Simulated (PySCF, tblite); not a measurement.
# C7H17N2Si+: excited states

Aim: compute the excited states of C7H17N2Si+ (`CN(C)/C([SiH3])=C/C=[N+](C)C`).

Computed with tblite 0.8.0 and PySCF 2.14.0 and routines of our own; the level stands in each step. Atoms count from 0.

### 1 The starting structure

27 atoms, charge 1, multiplicity 1; geometry from: force field or distance geometry start.

### 2 Optimising the geometry with GFN2-xTB

What the job is given:

```
{"job": {"kind": "relax", "xc": "GFN2-xTB", "basis": "xTB"}, "charge": 1, "multiplicity": 1}
C      3.079000    -0.404900     1.875400
N      2.104800    -0.568000     0.761000
C      2.742600    -1.107100    -0.447500
C      0.723000    -0.269700     0.861400
Si    -0.092400    -0.340600     2.648600
C     -0.019600     0.021000    -0.229400
C     -1.466200     0.340300    -0.279900
N     -2.127900     0.661300    -1.332500
C     -3.589000     0.944000    -1.246900
C     -1.531200     0.761700    -2.687900
H      2.837000     0.486800     2.468500
H      4.085100    -0.265100     1.497700
H      3.063300    -1.285200     2.531000
H      3.031200    -0.280800    -1.112200
H      3.621700    -1.688500    -0.217500
H      2.044000    -1.764200    -0.977400
H     -0.658500     1.014800     2.887400
H      0.881800    -0.745200     3.684900
H     -1.238900    -1.274600     2.545900
H      0.510800     0.059100    -1.172800
H     -2.031100     0.302600     0.673400
H     -3.756900     1.975900    -1.587300
H     -3.934300     0.846900    -0.203800
H     -4.126300     0.230900    -1.893300
H     -1.123200    -0.210300    -2.966600
H     -0.753200     1.523300    -2.658100
H     -2.295700     1.062200    -3.409600
```

The run is started by

```sh
$ OMP_NUM_THREADS=1 python excited_run.py task.json out
```

The driver reads the jobs from task.json and runs them one after another.

The program printed:

```text
step      E/eV     max force
  0    -838.39621    3.809
  1    -838.70442    1.811
  2    -838.78409    0.795
  3    -838.85984    0.860
  4    -838.89588    0.567
  5    -838.92730    0.385
  6    -838.95377    0.383
  7    -838.98881    0.571
  8    -839.01183    0.376
  9    -839.02417    0.222
 10    -839.03115    0.199
 11    -839.03719    0.203
 12    -839.04206    0.170
 13    -839.04587    0.124
 14    -839.04943    0.127
 15    -839.05352    0.171
 16    -839.05735    0.153
 17    -839.05981    0.089
 18    -839.06127    0.088
 19    -839.06265    0.082
 20    -839.06429    0.102
 21    -839.06570    0.076
 22    -839.06649    0.056
 23    -839.06697    0.059
 24    -839.06751    0.059
 25    -839.06826    0.066
 26    -839.06912    0.065
 27    -839.07000    0.061
 28    -839.07097    0.066
 29    -839.07219    0.085
 30    -839.07373    0.101
 31    -839.07531    0.077
 32    -839.07653    0.067
 33    -839.07739    0.057
 34    -839.07811    0.067
 35    -839.07886    0.066
 36    -839.07969    0.054
 37    -839.08058    0.057
 38    -839.08145    0.065
 39    -839.08222    0.067
 40    -839.08287    0.070
 41    -839.08343    0.063
 42    -839.08397    0.061
 43    -839.08453    0.061
 44    -839.08508    0.041
 45    -839.08558    0.061
 46    -839.08596    0.065
 47    -839.08624    0.045
 48    -839.08645    0.027
 49    -839.08665    0.027
 50    -839.08683    0.044
 51    -839.08702    0.049
 52    -839.08723    0.038
 53    -839.08748    0.036
 54    -839.08778    0.045
 55    -839.08808    0.039
 56    -839.08832    0.035
 57    -839.08849    0.026
 58    -839.08863    0.025
 59    -839.08876    0.024
 60    -839.08889    0.025
 61    -839.08904    0.029
 62    -839.08921    0.026
 63    -839.08939    0.034
 64    -839.08956    0.028
 65    -839.08976    0.031
 66    -839.09002    0.036
 67    -839.09039    0.046
 68    -839.09082    0.061
 69    -839.09124    0.050
 70    -839.09159    0.041
 71    -839.09193    0.038
 72    -839.09230    0.039
 73    -839.09264    0.040
 74    -839.09293    0.036
 75    -839.09322    0.033
 76    -839.09352    0.033
 77    -839.09376    0.041
 78    -839.09394    0.036
 79    -839.09406    0.035
 80    -839.09418    0.024
 81    -839.09431    0.032
 82    -839.09448    0.032
 83    -839.09464    0.023
 84    -839.09489    0.029
 85    -839.09518    0.030
 86    -839.09545    0.033
 87    -839.09566    0.033
 88    -839.09586    0.031
 89    -839.09610    0.031
 90    -839.09634    0.029
 91    -839.09652    0.032
 92    -839.09668    0.027
 93    -839.09690    0.031
 94    -839.09725    0.042
 95    -839.09770    0.051
 96    -839.09825    0.049
 97    -839.09882    0.056
 98    -839.09948    0.084
 99    -839.10037    0.062
100    -839.10161    0.061
101    -839.10233    0.041
102    -839.10288    0.062
103    -839.10340    0.059
104    -839.10387    0.057
105    -839.10451    0.046
106    -839.10506    0.051
107    -839.10542    0.047
108    -839.10583    0.048
109    -839.10612    0.039
110    -839.10636    0.028
111    -839.10658    0.034
112    -839.10675    0.026
113    -839.10685    0.023
114    -839.10692    0.022
115    -839.10702    0.021
116    -839.10714    0.020
117    -839.10724    0.015
118    -839.10730    0.011
119    -839.10732    0.009
```

Step by step: (not every step is listed)

```csv
step,energy from step 0 (eV),largest force (eV/Å)
0,0.0000,3.8092
1,-0.3082,1.8113
2,-0.3879,0.7950
3,-0.4636,0.8603
4,-0.4997,0.5674
5,-0.5311,0.3845
6,-0.5576,0.3826
7,-0.5926,0.5715
8,-0.6156,0.3764
18,-0.6651,0.0876
28,-0.6748,0.0655
38,-0.6852,0.0649
48,-0.6902,0.0271
58,-0.6924,0.0245
68,-0.6946,0.0611
78,-0.6977,0.0358
88,-0.6997,0.0314
98,-0.7033,0.0842
108,-0.7096,0.0485
114,-0.7107,0.0216
115,-0.7108,0.0209
116,-0.7109,0.0201
117,-0.7110,0.0151
118,-0.7111,0.0112
119,-0.7111,0.0093
```

Distances of close pairs at the start and the end, largest changes first:

```csv
bond,before (Å),after (Å),change (Å)
C5–C6,1.482,1.380,-0.102
N1–C3,1.417,1.324,-0.093
N7–C8,1.491,1.441,-0.049
C3–C5,1.351,1.400,+0.048
C0–N1,1.489,1.444,-0.045
N7–C9,1.484,1.446,-0.039
C6–N7,1.284,1.319,+0.035
C3–Si4,1.966,1.935,-0.030
```

The final coordinates are the input of the step that follows.

### 3 Vibrational analysis with GFN2-xTB

What the job is given:

```
{"job": {"kind": "ir", "xc": "GFN2-xTB", "basis": "xTB"}, "charge": 1, "multiplicity": 1}
C      2.917096    -0.553090     1.919709
N      2.027792    -0.500216     0.783570
C      2.680074    -0.739449    -0.489378
C      0.733258    -0.241560     0.889895
Si    -0.062616    -0.261409     2.653980
C     -0.029547    -0.039121    -0.266037
C     -1.355458     0.344037    -0.264812
N     -2.084259     0.590484    -1.336330
C     -3.467856     0.982595    -1.237509
C     -1.550825     0.470851    -2.674806
H      2.520725     0.007530     2.761651
H      3.874322    -0.110401     1.643431
H      3.091900    -1.586607     2.229228
H      2.792936     0.188006    -1.055330
H      3.667633    -1.156706    -0.311943
H      2.113294    -1.454588    -1.085582
H      0.177778     1.065336     3.215968
H      0.578965    -1.351719     3.381605
H     -1.486197    -0.562036     2.538997
H      0.449425    -0.132060    -1.227408
H     -1.863067     0.484912     0.677588
H     -3.618943     1.953067    -1.714374
H     -3.776594     1.053376    -0.197241
H     -4.101071     0.248897    -1.740949
H     -1.250008    -0.557784    -2.882616
H     -0.686466     1.124190    -2.805212
H     -2.312187     0.759889    -3.393933
```

The program printed:

```text
mode    cm-1     km/mol
  1      31.9      0.16
  2      54.0      0.63
  3      93.3      0.74
  4     101.8      0.26
  5     115.3      1.54
  6     130.0      0.41
  7     133.6      0.38
  8     157.0      0.16
  9     174.5      0.97
 10     240.5      1.22
 11     250.8      0.53
 12     274.7      1.68
 13     312.8      3.86
 14     342.3      5.44
 15     350.8      9.19
 16     391.9     11.00
 17     446.2      6.42
 18     455.2     12.93
 19     480.3      9.74
 20     523.2      7.63
 21     588.7     25.49
 22     600.2     78.14
 23     691.5      1.67
 24     730.9    176.18
 25     767.2    239.44
 26     781.4     59.16
 27     851.6    147.66
 28     881.9     41.88
 29     922.3     29.11
 30     927.8     14.21
 31    1038.6      5.12
 32    1047.3     11.24
 33    1068.0      4.96
 34    1076.6      0.44
 35    1094.3      5.00
 36    1102.6      1.21
 37    1109.5     70.08
 38    1133.0     21.77
 39    1214.2      0.77
 40    1229.3      4.08
 41    1297.2     29.25
 42    1300.3     36.89
 43    1342.5     31.65
 44    1406.2     11.14
 45    1409.2     10.65
 46    1411.2      2.18
 47    1416.8      3.29
 48    1441.5      4.90
 49    1450.4     22.19
 50    1453.3     21.28
 51    1462.8     10.39
 52    1464.0     17.49
 53    1466.0      4.55
 54    1474.7      2.60
 55    1477.3     18.85
 56    1487.2      2.91
 57    1530.9    893.05
 58    1621.0    637.36
 59    2292.8    147.42
 60    2299.0    229.43
 61    2313.9    253.38
 62    2973.3      7.59
 63    2980.4      8.23
 64    2984.4      2.81
 65    2988.3      7.78
 66    3000.5     11.38
 67    3002.5      6.35
 68    3011.9      4.13
 69    3016.2      4.94
 70    3051.7      6.00
 71    3052.0      6.44
 72    3058.5      5.20
 73    3065.0      2.12
 74    3091.8      3.57
 75    3115.5     25.55
```

Which atoms move in the most intense modes:

```csv
cm⁻¹,km/mol,atoms
731,176.2,"H16 56 %, H17 31 %"
767,239.4,"H16 39 %, H18 32 %, H17 11 %"
852,147.7,"H17 45 %, H18 42 %"
1531,893.0,"C3 39 %, N1 30 %, C5 17 %"
1621,637.4,"C6 50 %, N7 27 %, C5 11 %"
2293,147.4,"H16 81 %, H17 16 %"
2299,229.4,"H18 76 %, H17 18 %"
2314,253.4,"H17 63 %, H18 21 %, H16 13 %"
```

### 4 Excited states: TDA PBE0/def2-SVP

Settings changed since step 3:

```diff
@@ -1,2 +1,2 @@
-{"job": {"kind": "ir", "xc": "GFN2-xTB", "basis": "xTB"}, "charge": 1, "multiplicity": 1}
+{"job": {"kind": "states", "xc": "PBE0", "basis": "def2-SVP", "tda": true, "soc": true, "nstates": 8, "ntriplets": 6, "nquad": 4}, "charge": 1, "multiplicity": 1}
 C      2.917096    -0.553090     1.919709
```

Method: TDA PBE0/def2-SVP excited states, vertical, gas phase, spin-orbit mean-field couplings.

The program printed:

```text
coarse grid: 21896 points
cycle   1  E = -674.6576943937  dE =  1.348e+00  |g| = 3.561e-01  |ddm| = 5.142e+00
cycle   2  E = -674.6444042236  dE =  1.329e-02  |g| = 4.451e-01  |ddm| = 7.481e-01
cycle   3  E = -674.6880691119  dE = -4.366e-02  |g| = 8.560e-02  |ddm| = 4.266e-01
cycle   4  E = -674.6894101380  dE = -1.341e-03  |g| = 4.207e-02  |ddm| = 1.133e-01
cycle   5  E = -674.6898311949  dE = -4.211e-04  |g| = 7.654e-03  |ddm| = 4.283e-02
cycle   6  E = -674.6898423108  dE = -1.112e-05  |g| = 3.862e-03  |ddm| = 1.059e-02
cycle   7  E = -674.6898455298  dE = -3.219e-06  |g| = 1.208e-03  |ddm| = 4.403e-03
final grid: 203696 points
cycle   8  E = -674.7746644787  dE = -5.975e-05  |g| = 9.272e-03  |ddm| = 5.025e-02
cycle   9  E = -674.7746568514  dE =  7.627e-06  |g| = 1.092e-02  |ddm| = 1.989e-02
cycle  10  E = -674.7746855757  dE = -2.872e-05  |g| = 2.887e-03  |ddm| = 1.197e-02
cycle  11  E = -674.7746876130  dE = -2.037e-06  |g| = 3.629e-04  |ddm| = 3.099e-03
cycle  12  E = -674.7746876360  dE = -2.301e-08  |g| = 2.253e-04  |ddm| = 5.572e-04
cycle  13  E = -674.7746876472  dE = -1.117e-08  |g| = 4.145e-05  |ddm| = 2.272e-04
cycle  14  E = -674.7746876475  dE = -3.704e-10  |g| = 1.886e-05  |ddm| = 6.600e-05
converged SCF energy = -674.7746876475

Singlet excitations
state   eV       nm        f     d(h-e)  d(exc)  Lambda  PR(NTO)  |dmu|/D   mu/D   main configurations
  1   4.8845   253.8   1.12759   0.643   3.354   0.692   1.095    0.961    2.671   H->L 0.94
  2   6.1545   201.5   0.01562   0.971   3.170   0.638   1.027    2.986    1.565   H-2->L 0.55, H-1->L 0.32
  3   6.5822   188.4   0.03216   2.049   4.172   0.495   1.333    6.993    8.699   H->L+1 0.50, H->L+2 0.33
  4   6.6509   186.4   0.04838   1.011   4.013   0.479   1.986    3.288    4.909   H->L+2 0.51, H-1->L 0.21, H-2->L 0.17
  5   6.7818   182.8   0.02508   1.011   3.792   0.443   1.733                     H-3->L 0.57, H->L+3 0.12, H-2->L 0.12
  6   6.8649   180.6   0.07953   0.195   3.750   0.530   1.824                     H-4->L 0.22, H->L+3 0.22, H-1->L 0.21
  7   6.9924   177.3   0.05061   0.913   3.882   0.430   1.542                     H->L+3 0.57, H-4->L 0.17, H->L+1 0.14
  8   7.2593   170.8   0.02916   0.410   3.815   0.557   1.638                     H-4->L 0.49, H->L+5 0.10, H-3->L 0.09

Triplet excitations (Tamm-Dancoff)
state   eV     d(h-e)  d(exc)  Lambda  PR(NTO)   main configurations
  1   2.6341   0.493   3.198   0.701   1.010   H->L 0.99
  2   4.8553   0.359   2.998   0.760   1.267   H-1->L 0.84
  3   5.4373   0.541   3.155   0.566   1.265   H->L+1 0.70, H-1->L 0.09
  4   5.7018   0.427   3.043   0.563   1.151   H-2->L 0.77, H-3->L 0.13
  5   6.0887   0.125   2.931   0.613   1.145   H-4->L 0.65, H-5->L 0.23
  6   6.5934   2.696   4.197   0.329   1.008   H->L+2 0.90, H->L+1 0.08
S1 - T1 = 2.2504 eV

Spin-orbit couplings |<S|Hso|T>| (cm-1)
             T1       T2       T3       T4       T5       T6
S0        0.350    2.596    2.851    6.336    1.367    3.462
S1        0.030    1.805    2.483    5.618    2.351    4.873
S2        3.782    2.208    0.438    1.425    8.946    1.091
S3        2.601    2.605    4.615    5.739    2.914    6.776
S4        1.197    2.314    7.748    9.728    6.276    6.328
S5        2.047    7.362    4.803   23.435   14.235    9.551
S6        1.154    5.234    6.151   16.777    7.478   10.736
S7        1.475    3.745    4.631   11.733    5.794   14.042
S8        1.961    3.865    4.689   14.945    8.115    6.082
T1 sublevels (cm-1): 0.000 0.000 0.000   radiative rates (1/s): 0.0811 0.0746 0.102
```

Wall time 2.5 min (1 thread of Arm Neoverse N1, shared host); peak memory 0.9 GiB.

Key values:

```csv
quantity,value
S1 less T1,2.25 eV
```

### 5 Excited states: TDA PBE0/6-31G

Settings changed since step 4:

```diff
@@ -1,2 +1,2 @@
-{"job": {"kind": "states", "xc": "PBE0", "basis": "def2-SVP", "tda": true, "soc": true, "nstates": 8, "ntriplets": 6, "nquad": 4}, "charge": 1, "multiplicity": 1}
+{"job": {"kind": "states", "xc": "PBE0", "basis": "6-31G", "tda": true, "soc": true, "nstates": 20, "ntriplets": 6, "nquad": 4, "scf": {"conv": 1e-06}}, "charge": 1, "multiplicity": 1}
 C      2.917096    -0.553090     1.919709
```

Level: TDA PBE0/6-31G excited states, vertical, gas phase, spin-orbit mean-field couplings.

The program printed:

```text
final grid: 203696 points
cycle   1  E = -674.9541789364  dE =  1.544e+00  |g| = 3.410e-01  |ddm| = 4.699e+00
cycle   2  E = -674.9422260849  dE =  1.195e-02  |g| = 4.236e-01  |ddm| = 8.455e-01
cycle   3  E = -674.9840878636  dE = -4.186e-02  |g| = 7.559e-02  |ddm| = 4.503e-01
cycle   4  E = -674.9852029031  dE = -1.115e-03  |g| = 3.588e-02  |ddm| = 1.162e-01
cycle   5  E = -674.9855196288  dE = -3.167e-04  |g| = 6.539e-03  |ddm| = 4.197e-02
cycle   6  E = -674.9855302336  dE = -1.060e-05  |g| = 2.211e-03  |ddm| = 8.698e-03
cycle   7  E = -674.9855311846  dE = -9.511e-07  |g| = 1.027e-03  |ddm| = 3.123e-03
cycle   8  E = -674.9855314392  dE = -2.545e-07  |g| = 2.148e-04  |ddm| = 1.378e-03
converged SCF energy = -674.9855314392

Singlet excitations
state   eV       nm        f     d(h-e)  d(exc)  Lambda  PR(NTO)  |dmu|/D   mu/D   main configurations
  1   4.9944   248.2   1.20325   0.586   3.327   0.684   1.097    0.798    2.539   H->L 0.94
  2   6.3641   194.8   0.01655   1.010   3.199   0.641   1.029    3.139    1.678   H-2->L 0.60, H-1->L 0.30
  3   6.5243   190.0   0.01472   2.729   4.295   0.447   1.019    9.694   11.432   H->L+1 0.82, H->L+2 0.16
  4   6.8658   180.6   0.09385   0.525   3.961   0.647   1.870    1.209    2.525   H-1->L 0.38, H->L+2 0.30, H-2->L 0.22
  5   7.0945   174.8   0.03299   1.613   3.766   0.396   1.387                     H-3->L 0.75, H->L+2 0.09
  6   7.1643   173.1   0.04976   0.484   3.748   0.529   2.044                     H->L+3 0.22, H-4->L 0.22, H->L+2 0.21
  7   7.3139   169.5   0.02902   1.293   4.009   0.410   1.509                     H->L+3 0.65, H-4->L 0.16, H->L+2 0.09
  8   7.5341   164.6   0.02594   0.528   3.771   0.561   1.740                     H-4->L 0.47, H->L+4 0.12
  9   7.8546   157.8   0.00929   1.073   3.705   0.429   1.189                     H->L+4 0.72
 10   7.9687   155.6   0.02479   0.891   3.937   0.430   1.035                     H->L+5 0.89, H->L+4 0.09
 11   8.0897   153.3   0.00461   0.914   3.609   0.469   1.074                     H-6->L 0.58, H-5->L 0.26
 12   8.2278   150.7   0.00932   0.209   3.602   0.564   1.149                     H-5->L 0.58, H-6->L 0.23
 13   8.3307   148.8   0.00734   1.590   4.116   0.328   1.040                     H-7->L 0.92
 14   8.5292   145.4   0.00162   0.444   3.695   0.429   1.089                     H-8->L 0.74, H-6->L 0.14
 15   8.6013   144.1   0.01260   0.824   3.917   0.486   1.110                     H->L+6 0.89
 16   8.6890   142.7   0.00555   1.233   4.273   0.354   1.174                     H->L+7 0.91
 17   8.7255   142.1   0.00163   0.991   3.814   0.387   1.177                     H-10->L 0.55, H-11->L 0.34
 18   8.9278   138.9   0.00985   2.013   4.201   0.384   1.204                     H->L+8 0.88
 19   9.0136   137.6   0.01365   1.747   4.010   0.485   1.650                     H-1->L+1 0.64, H-12->L 0.10
 20   9.0214   137.4   0.01791   2.186   4.240   0.281   1.255                     H-9->L 0.79

Triplet excitations (Tamm-Dancoff)
state   eV     d(h-e)  d(exc)  Lambda  PR(NTO)   main configurations
  1   2.6623   0.481   3.195   0.693   1.009   H->L 0.99
  2   4.9447   0.349   3.014   0.779   1.219   H-1->L 0.87
  3   5.5659   0.577   3.148   0.507   1.177   H->L+2 0.41, H->L+1 0.40
  4   5.9122   0.384   3.013   0.566   1.122   H-2->L 0.80
  5   6.2570   0.267   2.917   0.618   1.126   H-4->L 0.68, H-5->L 0.16
  6   6.5393   2.731   4.266   0.475   1.006   H->L+1 0.53, H->L+2 0.46
S1 - T1 = 2.3321 eV

Spin-orbit couplings |<S|Hso|T>| (cm-1)
             T1       T2       T3       T4       T5       T6
S0        0.314    2.420    2.370    6.672    2.532    3.365
S1        0.064    1.613    2.128    5.349    3.292    5.444
S2        3.767    2.161    0.282    0.844    7.791    0.572
S3        3.294    1.775    6.724    1.128    0.581    3.036
S4        0.407    2.359    4.614    9.534    6.419    6.288
S5        2.154    7.026    3.720   24.185   18.021    6.466
S6        1.178    4.438    4.211   13.830    8.819   11.253
S7        1.884    2.970    5.357   10.173    7.176   15.880
S8        1.656    3.233    4.096   13.490    9.930    7.299
S9        1.788    0.297    2.357    2.201    1.393    7.909
S10       1.179    0.099    0.897    0.282    0.328    1.882
S11       2.442    3.470    1.762    9.830    0.932    0.999
S12       0.390    4.795    1.705    9.290   11.007    0.857
S13       4.334    5.276    0.463    6.721    4.717    0.346
S14       6.564    4.309    1.326    2.413    6.900    0.259
S15       0.503    0.301    1.810    0.828    0.478    6.170
S16       0.290    1.762    1.741    2.684    1.842    3.075
S17       8.926    4.880    2.331   11.002    7.047    1.361
S18       1.827    1.557    1.155    1.672    0.885    2.911
S19       1.580    2.290    1.762    1.461    1.675    1.845
S20       0.339    0.989    0.850    1.764    0.560    1.120
T1 sublevels (cm-1): 0.000 0.002 0.002   radiative rates (1/s): 0.0182 0.243 0.00625
```

Run time: 69 s. Hardware: 1 thread of Arm Neoverse N1, shared host; peak memory 0.82 GiB.

From this job:

```csv
quantity,value
S1 less T1,2.33 eV
```

[end of part 1 of 2]
